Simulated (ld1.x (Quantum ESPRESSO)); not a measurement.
**Pseudopotential generation for manganese: TM, PBEsol**

Do these settings give a usable potential? It is generated, then checked for transferability, scattering, ghosts and hardness.

Method: ld1.x (Quantum ESPRESSO) 7.5, PBEsol, scalar-relativistic.

## Step 1: The atom and the settings

The settings as typed:

| Item | Value |
| --- | --- |
| element | manganese (Mn, Z = 25) |
| type | norm-conserving Troullier–Martins (Kleinman–Bylander form) |
| frozen core | [Ar] |
| valence charge | 7 |
| reference configuration | 3d5 4s2 4p0 |
| partial waves | 4p (bound, empty): rc 2.20 bohr; 3d (bound): rc 1.25 bohr; 4s (bound): rc 2.20 bohr |
| local potential | the s channel |
| core correction | not asked for |

The nodes and maxima of the atom's own shells, from an earlier all-electron run, set the scale for the radii.

All-electron outer shells of the reference configuration (PBEsol, scalar-relativistic, ld1.x):

```tsv
shell	level (eV)	outermost node (bohr)	outermost maximum (bohr)
3s	-85.64	0.34	0.74
3p	-54.48	0.31	0.75
3d	-6.79	–	0.76
4s	-5.12	1.05	2.51
4p	-1.35	1.16	3.38
```

## Step 2: Generation

Input file Mn.in:

```
 &input
   title='Mn', zed=25., rel=1, dft='PBESOL', iswitch=3,
   config='[Ar] 3d5 4s2 4p0',
   nld=3, rlderiv=2.40, eminld=-2.0, emaxld=5.0, deld=0.02
 /
 &inputp
   pseudotype=2, tm=.true., lloc=0,
   nlcc=.false.,
   file_pseudopw='Mn.UPF', file_wfcaegen='ae.wfc', file_wfcncgen='nc.wfc', file_beta='beta', file_chi='chi'
 /
3
4P  2  1   0.00   0.00  2.20  2.20  0.0
3D  3  2   5.00   0.00  1.25  1.25  0.0
4S  1  0   2.00   0.00  2.20  2.20  0.0
 &test
   configts(1)='3d5 4s2 4p0'
 /
```

Run with:

```sh
$ ld1.x < Mn.in > Mn.out
```

Output in Mn.out (without the banner and most projector matrices):

```text
     Program LD1 v.7.5
     --------------------------- All-electron run ----------------------------

     Mn
     scalar relativistic calculation

     atomic number is 25.00
     dft =PBESOL   lsd =0 sic =0 latt =0  beta=0.20 tr2=1.0E-14
     Exchange-correlation= PBESOL
                           (   1   4  10   8   0   0   0)
     mesh =1187 r(mesh) = 100.09544 a.u. xmin = -7.00 dx = 0.01250
     1 Ry =  13.60569312 eV, c = 137.03599908

     n l     nl                  e(Ry)          e(Ha)          e(eV)
     1 0     1S 1( 2.00)      -472.0547      -236.0274     -6422.6318
     2 0     2S 1( 2.00)       -54.6174       -27.3087      -743.1073
     2 1     2P 1( 6.00)       -46.2864       -23.1432      -629.7589
     3 0     3S 1( 2.00)        -6.2947        -3.1474       -85.6441
     3 1     3P 1( 6.00)        -4.0044        -2.0022       -54.4824
     3 2     3D 1( 5.00)        -0.4993        -0.2497        -6.7940
     4 0     4S 1( 2.00)        -0.3766        -0.1883        -5.1246
     4 1     4P 1( 0.00)        -0.0990        -0.0495        -1.3473

     final scf error:  8.7E-15 reached in  28 iterations

     Etot =   -2314.330920 Ry,   -1157.165460 Ha,  -31488.076280 eV

     Ekin =    2339.588539 Ry,    1169.794269 Ha,   31831.723693 eV
     Encl =   -5527.166570 Ry,   -2763.583285 Ha,  -75200.932189 eV
     Eh   =     974.781424 Ry,     487.390712 Ha,   13262.576924 eV
     Exc  =    -101.534313 Ry,     -50.767157 Ha,   -1381.444708 eV

     normalization and overlap integrals

     s(1S/1S) =  1.000000  <r> =   0.0609  <r2> =    0.0050  r(max) =   0.0400
     s(2S/2S) =  1.000000  <r> =   0.2797  <r2> =    0.0924  r(max) =   0.2331
     s(2P/2P) =  1.000000  <r> =   0.2473  <r2> =    0.0752  r(max) =   0.1885
     s(3S/3S) =  1.000000  <r> =   0.8522  <r2> =    0.8387  r(max) =   0.7361
     s(3P/3P) =  1.000000  <r> =   0.9048  <r2> =    0.9664  r(max) =   0.7547
     s(3D/3D) =  1.000000  <r> =   1.2237  <r2> =    2.0297  r(max) =   0.7642
     s(4S/4S) =  1.000000  <r> =   3.0808  <r2> =   11.0264  r(max) =   2.5058
     s(4P/4P) =  1.000000  <r> =   4.4782  <r2> =   24.1204  r(max) =   3.3825

     ------------------------ End of All-electron run ------------------------

     --------------------- Generating NC pseudopotential ---------------------

      Generating local pot.: lloc=0, matching radius rcloc =   2.2000

      Wfc   4P  rcut= 2.184  Using Troullier-Martins method

      Wfc   3D  rcut= 1.260  Using Troullier-Martins method

     ------------------- End of pseudopotential generation -------------------

     [... the all-electron block is printed once more ...]


     Computing logarithmic derivative in   2.39862
     Message from routine run_pseudo:
     Warning: convergence not achieved
     Computing logarithmic derivative in   2.39862
     Computing the partial wave expansion
       no projector for channel:   0
     R is outside the sphere for l=    1 j= 0.00
     R is outside the sphere for l=    2 j= 0.00

     ---------------------- Testing the pseudopotential ----------------------

     Mn
     scalar relativistic calculation

     atomic number is 25.00   valence charge is  7.00
     dft =PBESOL   lsd =0 sic =0 latt =0  beta=0.20 tr2=1.0E-14
     mesh =1187 r(mesh) = 100.09544 xmin = -7.00 dx = 0.01250

     n l     nl             e AE (Ry)        e PS (Ry)    De AE-PS (Ry)
     3 2     3D   1( 5.00)       -0.49935       -0.49935        0.00000
     1 0     4S   1( 2.00)       -0.37665       -0.37665        0.00000
     2 1     4P   1( 0.00)       -0.09902       -0.09902       -0.00000

     eps = 1.6E-11  iter =201

     Etot =   -2314.330920 Ry,   -1157.165460 Ha,  -31488.076280 eV
     Etotps =   -28.968463 Ry,     -14.484232 Ha,    -394.136019 eV

     Ekin =      54.327402 Ry,      27.163701 Ha,     739.161956 eV
     Encl =     -42.828574 Ry,     -21.414287 Ha,    -582.712429 eV
     Ehrt =      27.549380 Ry,      13.774690 Ha,     374.828417 eV
     Ecxc =      -6.047974 Ry,      -3.023987 Ha,     -82.286879 eV
     Epseu=     -61.968698 Ry,     -30.984349 Ha,    -843.127083 eV

     ---------------------- End of pseudopotential test ----------------------
```

Run time: 5.3 s. Hardware: 1 thread of AMD EPYC 7R43, shared host. This counts the later configuration tests of the new file too.

Partial waves on a coarse radial grid (AE all-electron, PS pseudo):

```tsv
r (bohr)	4p AE	4p PS	4s AE	4s PS
0.110	0.0964	0.0021	0.0774	0.0124
0.220	0.0748	0.0082	0.1522	0.0253
0.330	-0.0230	0.0180	0.0068	0.0392
0.440	-0.1130	0.0308	-0.1560	0.0547
0.550	-0.1656	0.0457	-0.2512	0.0725
0.660	-0.1798	0.0619	-0.2697	0.0931
0.770	-0.1641	0.0786	-0.2296	0.1172
0.880	-0.1288	0.0955	-0.1531	0.1454
0.990	-0.0819	0.1122	-0.0584	0.1783
1.100	-0.0295	0.1290	0.0418	0.2159
1.210	0.0246	0.1465	0.1394	0.2581
1.320	0.0778	0.1653	0.2298	0.3042
1.430	0.1285	0.1864	0.3106	0.3528
1.540	0.1760	0.2103	0.3808	0.4019
1.650	0.2197	0.2373	0.4404	0.4494
1.760	0.2597	0.2669	0.4899	0.4929
1.870	0.2958	0.2979	0.5300	0.5307
1.980	0.3282	0.3285	0.5616	0.5617
2.090	0.3571	0.3571	0.5855	0.5855
2.200	0.3826	0.3826	0.6027	0.6027
2.310	0.4050	0.4050	0.6138	0.6138
2.420	0.4244	0.4244	0.6198	0.6198
2.530	0.4410	0.4410	0.6212	0.6212
2.640	0.4549	0.4549	0.6186	0.6186
2.750	0.4665	0.4665	0.6126	0.6126
2.860	0.4758	0.4758	0.6038	0.6038
```

## Step 3: Testing the new file in other configurations

Input file Mn.test.in:

```
 &input
   title='Mn', zed=25., rel=1, dft='PBESOL', iswitch=2,
   config='[Ar] 3d5 4s2 4p0'
 /
 &test
   file_pseudo='Mn.UPF', nconf=8,
   configts(1)='3d5 4s2 4p0',
   configts(2)='3d5 4s1 4p0',
   configts(3)='3d5 4s0 4p0',
   configts(4)='3d4 4s0 4p0',
   configts(5)='3d6 4s1 4p0',
   configts(6)='3d5 4s0 4p1',
   configts(7)='3d5.5 4s1.5 4p0',
   configts(8)='3d5 4s1 4p1'
 /
```

Run with:

```sh
$ ld1.x < Mn.test.in > Mn.test.out
```

Mn.test.out, the pseudopotential blocks, each with the warnings that came before it:

```text
     Warning: convergence not achieved
     ---------------------- Testing the pseudopotential ----------------------

     Mn
     scalar relativistic calculation

     atomic number is 25.00   valence charge is  7.00
     dft =PBESOL   lsd =0 sic =0 latt =0  beta=0.20 tr2=1.0E-14
     mesh =1187 r(mesh) = 100.09544 xmin = -7.00 dx = 0.01250

     n l     nl             e AE (Ry)        e PS (Ry)    De AE-PS (Ry)
     3 2     3D   1( 5.00)       -0.49935       -0.49935        0.00000
     1 0     4S   1( 2.00)       -0.37665       -0.37665        0.00000
     2 1     4P   1( 0.00)       -0.09902       -0.09902       -0.00000

     eps = 1.1E-11  iter =201

     Etot =   -2314.330920 Ry,   -1157.165460 Ha,  -31488.076280 eV
     Etotps =   -28.968463 Ry,     -14.484232 Ha,    -394.136019 eV

     Ekin =      54.327402 Ry,      27.163701 Ha,     739.161956 eV
     Encl =     -42.828574 Ry,     -21.414287 Ha,    -582.712429 eV
     Ehrt =      27.549380 Ry,      13.774690 Ha,     374.828417 eV
     Ecxc =      -6.047974 Ry,      -3.023987 Ha,     -82.286879 eV
     Epseu=     -61.968698 Ry,     -30.984349 Ha,    -843.127083 eV

     ---------------------- End of pseudopotential test ----------------------

     Warning: convergence not achieved
     ---------------------- Testing the pseudopotential ----------------------

     Mn
     scalar relativistic calculation

     atomic number is 25.00   valence charge is  7.00
     dft =PBESOL   lsd =0 sic =0 latt =0  beta=0.20 tr2=1.0E-14
     mesh =1187 r(mesh) = 100.09544 xmin = -7.00 dx = 0.01250

     n l     nl             e AE (Ry)        e PS (Ry)    De AE-PS (Ry)
     3 2     3D   1( 5.00)       -1.09763       -1.09307       -0.00455
     1 0     4S   1( 1.00)       -0.87298       -0.87348        0.00050
     2 1     4P   1( 0.00)       -0.52585       -0.52656        0.00070

     eps = 1.5E-11  iter =201

     Etot =   -2313.711153 Ry,   -1156.855577 Ha,  -31479.643927 eV
     Etotps =   -28.348319 Ry,     -14.174159 Ha,    -385.698525 eV
     dEtot_ae =       0.619766 Ry
     dEtot_ps =       0.620144 Ry,   Delta E=      -0.000378 Ry

     Ekin =      55.056988 Ry,      27.528494 Ha,     749.088476 eV
     Encl =     -38.374485 Ry,     -19.187242 Ha,    -522.111462 eV
     Ehrt =      23.727343 Ry,      11.863671 Ha,     322.826942 eV
     Ecxc =      -5.693653 Ry,      -2.846826 Ha,     -77.466092 eV
     Epseu=     -63.064511 Ry,     -31.532256 Ha,    -858.036389 eV

     ---------------------- End of pseudopotential test ----------------------

     ---------------------- Testing the pseudopotential ----------------------

     Mn
     scalar relativistic calculation

     atomic number is 25.00   valence charge is  7.00
     dft =PBESOL   lsd =0 sic =0 latt =0  beta=0.20 tr2=1.0E-14
     mesh =1187 r(mesh) = 100.09544 xmin = -7.00 dx = 0.01250

     n l     nl             e AE (Ry)        e PS (Ry)    De AE-PS (Ry)
     3 2     3D   1( 5.00)       -1.78459       -1.77136       -0.01323  !
     1 0     4S   1( 0.00)       -1.41309       -1.40600       -0.00709  !
     2 1     4P   1( 0.00)       -1.00490       -1.00012       -0.00478

     eps = 1.2E-15  iter =  7

     Etot =   -2312.571083 Ry,   -1156.285541 Ha,  -31464.132478 eV
     Etotps =   -27.209842 Ry,     -13.604921 Ha,    -370.208759 eV
     dEtot_ae =       1.759837 Ry
     dEtot_ps =       1.758621 Ry,   Delta E=       0.001216 Ry

     Ekin =      56.060082 Ry,      28.030041 Ha,     762.736276 eV
     Encl =     -33.238317 Ry,     -16.619158 Ha,    -452.230336 eV
     Ehrt =      19.959703 Ry,       9.979852 Ha,     271.565595 eV
     Ecxc =      -5.349876 Ry,      -2.674938 Ha,     -72.788772 eV
     Epseu=     -64.641435 Ry,     -32.320717 Ha,    -879.491523 eV

     ---------------------- End of pseudopotential test ----------------------

     ---------------------- Testing the pseudopotential ----------------------

     Mn
     scalar relativistic calculation

     atomic number is 25.00   valence charge is  7.00
     dft =PBESOL   lsd =0 sic =0 latt =0  beta=0.20 tr2=1.0E-14
     mesh =1187 r(mesh) = 100.09544 xmin = -7.00 dx = 0.01250

     n l     nl             e AE (Ry)        e PS (Ry)    De AE-PS (Ry)
     3 2     3D   1( 4.00)       -3.02539       -3.07637        0.05098  !
     1 0     4S   1( 0.00)       -2.19616       -2.18084       -0.01531  !
     2 1     4P   1( 0.00)       -1.70098       -1.68431       -0.01667  !

     eps = 5.2E-15  iter =  7

     Etot =   -2310.183860 Ry,   -1155.091930 Ha,  -31431.652658 eV
     Etotps =   -24.805911 Ry,     -12.402955 Ha,    -337.501609 eV
     dEtot_ae =       4.147060 Ry
     dEtot_ps =       4.162552 Ry,   Delta E=      -0.015493 Ry

     Ekin =      49.119217 Ry,      24.559609 Ha,     668.300994 eV
     Encl =     -26.722506 Ry,     -13.361253 Ha,    -363.578214 eV
     Ehrt =      13.786110 Ry,       6.893055 Ha,     187.569588 eV
     Ecxc =      -4.310517 Ry,      -2.155259 Ha,     -58.647576 eV
     Epseu=     -56.678215 Ry,     -28.339108 Ha,    -771.146402 eV

     ---------------------- End of pseudopotential test ----------------------

     Warning: convergence not achieved
     ---------------------- Testing the pseudopotential ----------------------

     Mn
     scalar relativistic calculation

     atomic number is 25.00   valence charge is  7.00
     dft =PBESOL   lsd =0 sic =0 latt =0  beta=0.20 tr2=1.0E-14
     mesh =1187 r(mesh) = 100.09544 xmin = -7.00 dx = 0.01250

     n l     nl             e AE (Ry)        e PS (Ry)    De AE-PS (Ry)
     3 2     3D   1( 6.00)       -0.24924       -0.23057       -0.01867  !
     1 0     4S   1( 1.00)       -0.30431       -0.31257        0.00826  !
     2 1     4P   1( 0.00)       -0.06519       -0.06958        0.00439

     eps = 7.5E-12  iter =201

     Etot =   -2314.357796 Ry,   -1157.178898 Ha,  -31488.441945 eV
     Etotps =   -28.978951 Ry,     -14.489476 Ha,    -394.278715 eV
     dEtot_ae =      -0.026876 Ry
     dEtot_ps =      -0.010488 Ry,   Delta E=      -0.016388 Ry

     Ekin =      58.411326 Ry,      29.205663 Ha,     794.726578 eV
     Encl =     -43.458699 Ry,     -21.729350 Ha,    -591.285727 eV
     Ehrt =      29.213402 Ry,      14.606701 Ha,     397.468579 eV
     Ecxc =      -6.373566 Ry,      -3.186783 Ha,     -86.716790 eV
     Epseu=     -66.771413 Ry,     -33.385707 Ha,    -908.471355 eV

     ---------------------- End of pseudopotential test ----------------------

     ---------------------- Testing the pseudopotential ----------------------

     Mn
     scalar relativistic calculation

     atomic number is 25.00   valence charge is  7.00
     dft =PBESOL   lsd =0 sic =0 latt =0  beta=0.20 tr2=1.0E-14
     mesh =1187 r(mesh) = 100.09544 xmin = -7.00 dx = 0.01250

     n l     nl             e AE (Ry)        e PS (Ry)    De AE-PS (Ry)
     3 2     3D   1( 5.00)       -1.19476       -1.18909       -0.00567  !
     1 0     4S   1( 0.00)       -0.93227       -0.93152       -0.00075
     2 1     4P   1( 1.00)       -0.58000       -0.58029        0.00030

     eps = 3.4E-15  iter = 10

     Etot =   -2313.361383 Ry,   -1156.680691 Ha,  -31474.885055 eV
     Etotps =   -27.999111 Ry,     -13.999556 Ha,    -380.947314 eV
     dEtot_ae =       0.969537 Ry
     dEtot_ps =       0.969352 Ry,   Delta E=       0.000185 Ry

     Ekin =      55.696260 Ry,      27.848130 Ha,     757.786218 eV
     Encl =     -37.590037 Ry,     -18.795019 Ha,    -511.438510 eV
     Ehrt =      23.164921 Ry,      11.582461 Ha,     315.174812 eV
     Ecxc =      -5.614955 Ry,      -2.807478 Ha,     -76.395359 eV
     Epseu=     -63.655300 Ry,     -31.827650 Ha,    -866.074475 eV

     ---------------------- End of pseudopotential test ----------------------

     Warning: convergence not achieved
     ---------------------- Testing the pseudopotential ----------------------

     Mn
     scalar relativistic calculation

     atomic number is 25.00   valence charge is  7.00
     dft =PBESOL   lsd =0 sic =0 latt =0  beta=0.20 tr2=1.0E-14
     mesh =1187 r(mesh) = 100.09544 xmin = -7.00 dx = 0.01250

     n l     nl             e AE (Ry)        e PS (Ry)    De AE-PS (Ry)
     3 2     3D   1( 5.50)       -0.36120       -0.34649       -0.01471  !
     1 0     4S   1( 1.50)       -0.33792       -0.34097        0.00305
     2 1     4P   1( 0.00)       -0.08065       -0.08232        0.00167

     eps = 1.2E-11  iter =201

     Etot =   -2314.366577 Ry,   -1157.183289 Ha,  -31488.561422 eV
     Etotps =   -28.999271 Ry,     -14.499635 Ha,    -394.555180 eV
     dEtot_ae =      -0.035657 Ry
     dEtot_ps =      -0.030808 Ry,   Delta E=      -0.004850 Ry

     Ekin =      56.643270 Ry,      28.321635 Ha,     770.670952 eV
     Encl =     -43.167293 Ry,     -21.583647 Ha,    -587.320943 eV
     Ehrt =      28.468448 Ry,      14.234224 Ha,     387.332970 eV
     Ecxc =      -6.229061 Ry,      -3.114531 Ha,     -84.750697 eV
     Epseu=     -64.714635 Ry,     -32.357317 Ha,    -880.487463 eV

     ---------------------- End of pseudopotential test ----------------------

     Warning: convergence not achieved
     ---------------------- Testing the pseudopotential ----------------------

     Mn
     scalar relativistic calculation

     atomic number is 25.00   valence charge is  7.00
     dft =PBESOL   lsd =0 sic =0 latt =0  beta=0.20 tr2=1.0E-14
     mesh =1187 r(mesh) = 100.09544 xmin = -7.00 dx = 0.01250

     n l     nl             e AE (Ry)        e PS (Ry)    De AE-PS (Ry)
     3 2     3D   1( 5.00)       -0.61356       -0.61209       -0.00147
     1 0     4S   1( 1.00)       -0.44865       -0.44860       -0.00005
     2 1     4P   1( 1.00)       -0.15564       -0.15574        0.00010

     eps = 5.4E-11  iter =201

     Etot =   -2314.045442 Ry,   -1157.022721 Ha,  -31484.192155 eV
     Etotps =   -28.683015 Ry,     -14.341507 Ha,    -390.252297 eV
     dEtot_ae =       0.285478 Ry
     dEtot_ps =       0.285448 Ry,   Delta E=       0.000030 Ry

     Ekin =      54.936567 Ry,      27.468284 Ha,     747.450073 eV
     Encl =     -41.893687 Ry,     -20.946843 Ha,    -569.992645 eV
     Ehrt =      26.818688 Ry,      13.409344 Ha,     364.886841 eV
     Ecxc =      -5.952813 Ry,      -2.976407 Ha,     -80.992151 eV
     Epseu=     -62.591770 Ry,     -31.295885 Ha,    -851.604415 eV

     ---------------------- End of pseudopotential test ----------------------
```

Energies count from the reference configuration 3d5 4s2 4p0; the error is all-electron less pseudo. A star marks tests that logged a warning.

```csv
valence configuration,charge,ΔE all-electron (eV),error AE − PS (meV)
3d5 4s1 4p0 *,+1,8.432,-5.1
3d5 4s0 4p0,+2,23.944,+17
3d4 4s0 4p0,+3,56.424,-211
3d6 4s1 4p0 *,0,-0.366,-223
3d5 4s0 4p1,+1,13.191,+2.5
3d5.5 4s1.5 4p0 *,0,-0.485,-66
3d5 4s1 4p1 *,0,3.884,+0.4
```

## Step 4: Scattering by logarithmic derivatives

Taken from the files of the generation run. The phase is arctan(r·u′/u) with u = r·R, unwrapped, with energies in Ry. A pole is an energy at which the radial function vanishes at the test radius. The pseudo phase is shifted by a multiple of π to meet the all-electron one at the reference energy. Levels narrower than the energy grid can be missing from the poles. The last column is the largest difference on the grid between −1 and +1 Ry.

| channel | radius (bohr) | reference (Ry) | poles AE | poles PS | window around the reference with phases within 0.05 rad (Ry) | largest difference near zero (rad) |
| --- | --- | --- | --- | --- | --- | --- |
| s | 2.40 | -0.38 | 2.46 | 2.17 | below 3.0 | 0.014 |
| p | 2.40 | -0.10 | 3.54 | 3.45 | the whole range | 0.022 |
| d | 2.40 | -0.50 | -0.28 | -0.26 | below 0.5 | 0.087 |

Phases (rad) along the scan:

```tsv
E (Ry)	d AE	d PS	p AE	p PS
-2.00	1.275	1.283	1.264	1.256
-1.52	1.219	1.230	1.214	1.208
-1.04	1.077	1.097	1.140	1.137
-0.56	-0.636	-0.629	1.015	1.014
-0.08	-1.705	-1.685	0.763	0.763
0.40	-1.862	-1.819	0.175	0.167
0.88	-1.999	-1.911	-0.673	-0.695
1.36	-2.217	-2.021	-1.124	-1.143
1.84	-2.708	-2.190	-1.323	-1.339
2.32	-3.615	-2.508	-1.431	-1.443
2.80	-4.184	-3.116	-1.499	-1.510
3.28	-4.421	-3.792	-1.549	-1.557
3.76	-4.541	-4.170	-1.589	-1.594
4.24	-4.615	-4.361	-1.624	-1.627
4.72	-4.668	-4.469	-1.659	-1.657
```

## Step 5: Cutoff and ghost test in a Bessel basis

A separate test, outside the generator: the pseudo-atom's Hamiltonian at the reference potential is diagonalised in spherical Bessel functions j_l(qr) that vanish at 20 bohr, with q² up to the cutoff.

All-electron valence levels (Ry): 4p -0.0990, 3d -0.4994, 4s -0.3766. The lowest levels of each channel (Ry) by cutoff; the last column sums, over occupied levels, occupation times the distance from the level at 400 Ry. A positive value at high cutoff is not a bound level.

```tsv
cutoff (Ry)	p #1	d #1	s #1	f #1	Σ f·Δε (mRy)
8	-0.0927	0.0574	-0.3743	0.1105	2788.4
21	-0.0987	0.0573	-0.3765	0.1105	2783.4
40	-0.0990	0.0560	-0.3766	0.1105	2776.7
70	-0.0990	-0.2447	-0.3766	0.1105	1273.3
110	-0.0990	-0.4884	-0.3766	0.1105	54.9
140	-0.0990	-0.4990	-0.3766	0.1105	1.7
160	-0.0990	-0.4992	-0.3766	0.1105	1.0
200	-0.0990	-0.4992	-0.3766	0.1105	0.6
400	-0.0990	-0.4994	-0.3766	0.1105	0.0
```

The sum stays within 10 mRy from 140 Ry and within 1 mRy from 160 Ry. The sum leaves out empty levels, which can need more. Ghost test: no level below the all-electron spectrum of its channel (p, d, s, f tested).

## Step 6: What came out

| quantity | value |
| --- | --- |
| cutoffs for 10 and 1 mRy, occupied levels | 140 Ry and 160 Ry |
| bound ghosts | none found |
| largest test error (AE − PS) | -223 meV, for 3d6 4s1 4p0 (one of 5 tests with a warning) |
| largest phase difference near zero energy, channels read | 0.087 rad |

What this shows: The worst unpolarised test, 3d6 4s1 4p0, is off by 223 meV on 0.4 eV; by total energies transferability rates as poor. It counts as very hard, with 140 Ry needed at the looser tolerance. The slowest occupied level is 3d: taken alone it needs 140 Ry to come within 1 mRy, against 18 Ry for 4s. The Bessel-basis test finds no level below the valence levels. Of the channels read, d scatters worst near zero energy, by up to 0.09 rad.
